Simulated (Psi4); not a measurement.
# Ge2H6 (digermane) at CAM-B3LYP/6-31G(d) (spherical functions)

What is the vertical ionisation energy of Ge2H6 (digermane) at CAM-B3LYP/6-31G* (spherical functions)? 

Program for the calculation: Psi4 1.11.

1 further run of the same task is left out (it didn't finish).

## (1) The system as given

The species is Ge2H6 (8 atoms), meant as a singlet with charge 0. As SMILES, `[GeH3][GeH3]`. The shape is that of a PBE0-D4/def2-TZVP optimisation.

Bond lengths: Ge1–Ge2 2.420 Å, Ge1–H3 1.537 Å, Ge1–H4 1.537 Å, Ge1–H5 1.537 Å, Ge2–H6 1.537 Å, Ge2–H7 1.537 Å, Ge2–H8 1.537 Å. Some angles: Ge1–Ge2–H6 110.3°, Ge1–Ge2–H7 110.3°, Ge1–Ge2–H8 110.3°, Ge2–Ge1–H3 110.3°, Ge2–Ge1–H4 110.3°, Ge2–Ge1–H5 110.3°, H6–Ge2–H7 108.6°, H6–Ge2–H8 108.6°, H7–Ge2–H8 108.6°, H3–Ge1–H4 108.6°.

## (2) A single-point energy at CAM-B3LYP/6-31G(d) (spherical functions)

Contents of input.in:

```
memory 2200 MB

molecule molecule1 {
  0 1
  Ge    -1.07553762     0.53273269    -1.94632342
  Ge     1.07553762    -0.53273269     1.94632342
  H     -0.68130296    -1.55945869    -3.92275018
  H     -3.92584933     0.83586366    -1.47415645
  H     -0.04386054     3.02728456    -3.01957448
  H      0.69434207     1.56677193     3.91757233
  H      3.92365725    -0.85124603     1.47113289
  H      0.03301352    -3.01921543     3.02777589
  units au
  symmetry c1
}

set globals {
  basis 6-31G*
  puream true
  e_convergence 1e-09
  d_convergence 1e-08
  scf_type pk
  dft_radial_points 99
  dft_spherical_points 590
}

result, w = energy('cam-b3lyp', return_wfn=True)
oeprop(w, 'MAYER_INDICES', 'LOWDIN_CHARGES', 'QUADRUPOLE', title='CAM-B3LYP')
print_variables()
```

Run with:

```sh
$ psi4 -n 1 input.in input.out
```

input.out:

```text
Psi4 1.11 release

   => Loading Basis Set <=

    Name: 6-31G*
    Role: ORBITAL
    Keyword: BASIS

         ---------------------------------------------------------
                                   SCF
                              RKS Reference
                        1 Threads,   2098 MiB Core
         ---------------------------------------------------------

  ==> Geometry <==

    Molecular point group: c1
    Full point group: C1

    Geometry (in Bohr), charge = 0, multiplicity = 1:

       Center              X                  Y                   Z               Mass
    ------------   -----------------  -----------------  -----------------  -----------------
         GE          -1.075537620065     0.532732690000    -1.946323420000    73.921177761000
         GE           1.075537619935    -0.532732690000     1.946323420000    73.921177761000
         H           -0.681302960065    -1.559458690000    -3.922750180000     1.007825032230
         H           -3.925849330065     0.835863660000    -1.474156450000     1.007825032230
         H           -0.043860540065     3.027284560000    -3.019574480000     1.007825032230
         H            0.694342069935     1.566771930000     3.917572330000     1.007825032230
         H            3.923657249935    -0.851246030000     1.471132890000     1.007825032230
         H            0.033013519935    -3.019215430000     3.027775890000     1.007825032230

  Running in c1 symmetry.

  Rotational constants: A =      1.34167  B =      0.06991  C =      0.06991 [cm^-1]
  Rotational constants: A =  40222.39077  B =   2095.70758  C =   2095.70727 [MHz]
  Nuclear repulsion =  323.373940801592084

  Charge       = 0
  Multiplicity = 1
  Electrons    = 70
  Nalpha       = 35
  Nbeta        = 35

  ==> Algorithm <==

  SCF Algorithm Type is PK.
  DIIS enabled.
  MOM disabled.
  Fractional occupation disabled.
  Guess Type is SAD.
  Energy threshold   = 1.00e-09
  Density threshold  = 1.00e-08
  Integral threshold = 1.00e-12

  ==> Primary Basis <==

  Basis Set: 6-31G*
    Blend: 6-31G*
    Number of shells: 36
    Number of basis functions: 76
    Number of Cartesian functions: 82
    Spherical Harmonics?: true
    Max angular momentum: 2

  ==> DFT Potential <==

   => LibXC <=

    Version 7.1.2

   => Composite Functional: CAM-B3LYP <=

    CAM-B3LYP Hyb-GGA Exchange-Correlation Functional

    Deriv               =              1
    GGA                 =           TRUE
    Meta                =          FALSE

    Exchange Hybrid     =           TRUE
    MP2 Hybrid          =          FALSE

   => Exchange Functionals <=

    0.3500         Becke 88 [omega = 0.3300]
    0.4600   Short-range recipe for B88 functional - erf [omega = 0.3300]

   => Exact (HF) Exchange <=

    0.4600            HF,LR [omega = 0.3300]
    0.1900               HF

   => Correlation Functionals <=

    0.1900   Vosko, Wilk & Nusair (VWN5)
    0.8100   Lee, Yang & Parr

   => LibXC Density Thresholds  <==

    XC_HYB_GGA_XC_CAM_B3LYP:  1.00E-14

   => Molecular Quadrature <=

    Radial Scheme          =       TREUTLER
    Pruning Scheme         =           NONE
    Nuclear Scheme         =       TREUTLER

    Blocking Scheme        =         OCTREE
    BS radius alpha        =              1
    Pruning alpha          =              1
    Radial Points          =             99
    Spherical Points       =            590
    Total Points           =         443769
    Total Blocks           =           3193
    Max Points             =            256
    Max Functions          =             74
    Weights Tolerance      =       1.00E-15

  ==> Integral Setup <==

  Using in-core PK algorithm.
   Calculation information:
      Number of atoms:                   8
      Number of AO shells:              36
      Number of primitives:            110
      Number of atomic orbitals:        82
      Number of basis functions:        76

      Integral cutoff                 1.00e-12
      Number of threads:                 1

  Performing in-core PK
  Using 12846603 doubles for integral storage.
  We computed 196212 shell quartets total.
  Whereas there are 222111 unique shell quartets.

  Computing range-separated integrals for PK
  We computed 196212 wK shell quartets total.
  Whereas there are 222111 wK unique shell quartets.

  ==> DiskJK: Disk-Based J/K Matrices <==

    J tasked:                  Yes
    K tasked:                  Yes
    wK tasked:                 Yes
    Omega:               3.300E-01
    Memory [MiB]:              909
    Schwarz Cutoff:          1E-12

  Cached 100.0% of DFT collocation blocks in 0.649 [GiB].

  Minimum eigenvalue in the overlap matrix is 5.7323644833E-03.
  Reciprocal condition number of the overlap matrix is 1.3742791005E-03.
    Using symmetric orthogonalization.

  ==> Pre-Iterations <==

  SCF Guess: Superposition of Atomic Densities via on-the-fly atomic UHF (no occupation information).

   -------------------------
    Irrep   Nso     Nmo
   -------------------------
     A         76      76
   -------------------------
    Total      76      76
   -------------------------

  ==> Iterations <==

                        Total Energy        Delta E     RMS |[F,P]|

   @RKS iter SAD: -4150.46234706467749   -4.15046e+03   0.00000e+00
   @RKS iter   1: -4154.56419810952957   -4.10185e+00   4.88880e-02 ADIIS/DIIS
   @RKS iter   2: -4152.18935011282065    2.37485e+00   7.53880e-02 ADIIS/DIIS
   @RKS iter   3: -4157.23668197359166   -5.04733e+00   4.70744e-03 ADIIS/DIIS
   @RKS iter   4: -4157.25954035138602   -2.28584e-02   1.40204e-04 ADIIS/DIIS
   @RKS iter   5: -4157.25963580680582   -9.54554e-05   4.05887e-05 DIIS
   @RKS iter   6: -4157.25964453803044   -8.73122e-06   1.61330e-05 DIIS
   @RKS iter   7: -4157.25964517450848   -6.36478e-07   1.25552e-06 DIIS
   @RKS iter   8: -4157.25964518181718   -7.30870e-09   1.51399e-07 DIIS
   @RKS iter   9: -4157.25964518192177   -1.04592e-10   1.45796e-08 DIIS
   @RKS iter  10: -4157.25964518191904    2.72848e-12   2.59647e-09 DIIS
  Energy and wave function converged.

  ==> Post-Iterations <==

   Electrons on quadrature grid:
      Ntotal   =   70.0000000157 ; deviation = 1.566e-08

    Orbital Energies [Eh]
    ---------------------

    Doubly Occupied:

       1A   -398.795352     2A   -398.795330     3A    -49.869520
       4A    -49.869481     5A    -44.394862     6A    -44.394832
       7A    -44.394596     8A    -44.394596     9A    -44.394591
      10A    -44.394591    11A     -6.308891    12A     -6.308858
      13A     -4.480956    14A     -4.480667    15A     -4.480667
      16A     -4.480623    17A     -4.480623    18A     -4.480601
      19A     -1.288314    20A     -1.286156    21A     -1.286156
      22A     -1.284950    23A     -1.284950    24A     -1.283035
      25A     -1.283035    26A     -1.281109    27A     -1.281109
      28A     -1.279704    29A     -0.664116    30A     -0.595322
      31A     -0.417944    32A     -0.417943    33A     -0.390193
      34A     -0.390191    35A     -0.341961

    Virtual:

      36A      0.048441    37A      0.081154    38A      0.081155
      39A      0.110890    40A      0.139054    41A      0.139058
      42A      0.148959    43A      0.154259    44A      0.206793
      45A      0.206793    46A      0.243865    47A      0.243866
      48A      0.250314    49A      0.278092    50A      0.377094
      51A      0.448776    52A      0.448779    53A      0.632700
      54A      0.632967    55A      0.632971    56A      0.662168
      57A      0.662170    58A      0.681530    59A      0.681531
      60A      0.834644    61A      1.094496    62A      1.164915
      63A      1.164924    64A      1.232339    65A      1.232341
      66A      1.246744    67A      3.349054    68A      3.349055
      69A      3.413068    70A      3.413072    71A      3.512370
      72A      3.512753    73A      3.512758    74A      3.526172
      75A      3.526175    76A      3.566837

    Final Occupation by Irrep:
              A
    DOCC [    35 ]
    NA   [    35 ]
    NB   [    35 ]

  @RKS Final Energy: -4157.25964518191904

   => Energetics <=

    Nuclear Repulsion Energy =            323.3739408015920844
    One-Electron Energy =               -6436.5692141261251891
    Two-Electron Energy =                2080.8772525134595526
    DFT Exchange-Correlation Energy =    -124.9416243708447070
    Empirical Dispersion Energy =           0.0000000000000000
    VV10 Nonlocal Energy =                  0.0000000000000000
    Total Energy =                      -4157.2596451819190406

Computation Completed

Properties will be evaluated at   0.000000,   0.000000,   0.000000 [a0]

Properties computed using the SCF density matrix

 Multipole Moments:

 ------------------------------------------------------------------------------------
     Multipole            Electronic (a.u.)      Nuclear  (a.u.)        Total (a.u.)
 ------------------------------------------------------------------------------------

 L = 1.  Multiply by 2.5417464519 to convert [e a0] to [Debye]
 Dipole X            :          0.0000030            0.0000000            0.0000030
 Dipole Y            :         -0.0000037           -0.0000000           -0.0000037
 Dipole Z            :         -0.0000029            0.0000000           -0.0000029
 Magnitude           :                                                    0.0000056

 ------------------------------------------------------------------------------------

	total time  =         18 seconds =       0.30 minutes

Properties will be evaluated at   0.000000,   0.000000,   0.000000 [a0]

Properties computed using the CAM-B3LYP density matrix

 Multipole Moments:

 ------------------------------------------------------------------------------------
     Multipole            Electronic (a.u.)      Nuclear  (a.u.)        Total (a.u.)
 ------------------------------------------------------------------------------------

 L = 1.  Multiply by 2.5417464519 to convert [e a0] to [Debye]
 Dipole X            :          0.0000030            0.0000000            0.0000030
 Dipole Y            :         -0.0000037           -0.0000000           -0.0000037
 Dipole Z            :         -0.0000029            0.0000000           -0.0000029
 Magnitude           :                                                    0.0000056

 L = 2.  Multiply by 1.3450342976 to convert [e a0^2] to [Debye ang]
 Quadrupole XX       :       -134.9565334          105.7906725          -29.1658609
 Quadrupole XY       :         41.4824988          -41.3739254            0.1085734
 Quadrupole XZ       :       -151.5553004          151.1586714           -0.3966290
 Quadrupole YY       :        -71.7538999           42.7535508          -29.0003491
 Quadrupole YZ       :         75.0679039          -74.8714866            0.1964173
 Quadrupole ZZ       :       -325.4653814          295.8011588          -29.6642226
 Traceless XX        :         42.4354048          -42.3244549            0.1109499
 Traceless YY        :        105.6380383         -105.3615766            0.2764618
 Traceless ZZ        :       -148.0734431          147.6860314           -0.3874117

 ------------------------------------------------------------------------------------
  Lowdin Charges: (a.u.)
   Center  Symbol    Alpha    Beta     Spin     Total
       1    GE    16.05309 16.05309  0.00000 -0.10619
       2    GE    16.05309 16.05309  0.00000 -0.10619
       3     H     0.48230  0.48230  0.00000  0.03540
       4     H     0.48230  0.48230  0.00000  0.03540
       5     H     0.48230  0.48230  0.00000  0.03540
       6     H     0.48230  0.48230  0.00000  0.03540
       7     H     0.48230  0.48230  0.00000  0.03540
       8     H     0.48230  0.48230  0.00000  0.03540

  Total alpha = 35.00000, Total beta = 35.00000, Total charge = -0.00000

  Mayer Bond Indices:

  Irrep: 1 Size: 8 x 8

                 1                   2                   3                   4                   5

    1     0.00000000000000     0.98798496857403     0.95889871897777     0.95889934012717     0.95889852195018
    2     0.98798496857403     0.00000000000000     0.01051897616151     0.01051888792284     0.01051931161410
    3     0.95889871897777     0.01051897616151     0.00000000000000     0.00604723579948     0.00604742092621
    4     0.95889934012717     0.01051888792284     0.00604723579948     0.00000000000000     0.00604739959241
    5     0.95889852195018     0.01051931161410     0.00604742092621     0.00604739959241     0.00000000000000
    6     0.01051925110350     0.95889871588069     0.00499225287178     0.00000501794492     0.00000731795818
    7     0.01051873384109     0.95889927307286     0.00000732263917     0.00499238758332     0.00000501534980
    8     0.01051925123515     0.95889848459303     0.00000501211663     0.00000732080857     0.00499224761712

                 6                   7                   8

    1     0.01051925110350     0.01051873384109     0.01051925123515
    2     0.95889871588069     0.95889927307286     0.95889848459303
    3     0.00499225287178     0.00000732263917     0.00000501211663
    4     0.00000501794492     0.00499238758332     0.00000732080857
    5     0.00000731795818     0.00000501534980     0.00499224761712
    6     0.00000000000000     0.00604729638813     0.00604752047152
    7     0.00604729638813     0.00000000000000     0.00604729597633
    8     0.00604752047152     0.00604729597633     0.00000000000000

  Atomic Valences:

 #  #
 Irrep: 1
      1:    3.896238785808885
      2:    3.896238617819078
      3:    0.986516939492546
      4:    0.986517589778709
      5:    0.986517235007992
      6:    0.986517372618730
      7:    0.986517324850721
      8:    0.986517132818347

  Variable Map:
  ----------------------------------------------------------------------------
  "CURRENT ENERGY"              =>   -4157.259645181919
  "CURRENT REFERENCE ENERGY"    =>   -4157.259645181919
  "DD SOLVATION ENERGY"         =>       0.000000000000
  "DFT FUNCTIONAL TOTAL ENERGY" =>   -4157.259645181919
  "DFT TOTAL ENERGY"            =>   -4157.259645181919
  "DFT VV10 ENERGY"             =>       0.000000000000
  "DFT XC ENERGY"               =>    -124.941624370845
  "GRID ELECTRONS ALPHA"        =>      35.000000007832
  "GRID ELECTRONS BETA"         =>      35.000000007832
  "GRID ELECTRONS TOTAL"        =>      70.000000015664
  "NUCLEAR REPULSION ENERGY"    =>     323.373940801592
  "ONE-ELECTRON ENERGY"         =>   -6436.569214126125
  "PCM POLARIZATION ENERGY"     =>       0.000000000000
  "PE ENERGY"                   =>       0.000000000000
  "SCF ITERATION ENERGY"        =>   -4157.259645181919
  "SCF ITERATIONS"              =>      10.000000000000
  "SCF TOTAL ENERGY"            =>   -4157.259645181919
  "TWO-ELECTRON ENERGY"         =>    2080.877252513460
  "XC GRID RADIAL POINTS"       =>      99.000000000000
  "XC GRID SPHERICAL POINTS"    =>     590.000000000000
  "XC GRID TOTAL POINTS"        =>  443769.000000000000

  Array Variable Map:
  ----------------------------------------------------------------------------
  "CAM-B3LYP DIPOLE"            =>       0.000003006470 ... -0.000002894927 1 by 3
  "CAM-B3LYP QUADRUPOLE"        =>     -29.165860939239 ... -29.664222591060 1 by 6
  "CURRENT DIPOLE"              =>       0.000003006470 ... -0.000002894927 1 by 3
  "SCF DIPOLE"                  =>       0.000003006470 ... -0.000002894927 1 by 3
  "SCF TOTAL ENERGIES"          =>   -4150.462347064677 ... -4157.259645181919 1 by 11

    Psi4 run time: 0:00:18.32
```

Run time: 20 s. Hardware: 1 thread of Intel Xeon Platinum 8259CL at 2.50GHz (Skylake/Cascade Lake), shared host; peak memory 1 GiB.

(Part 1 of 2 ends here.)
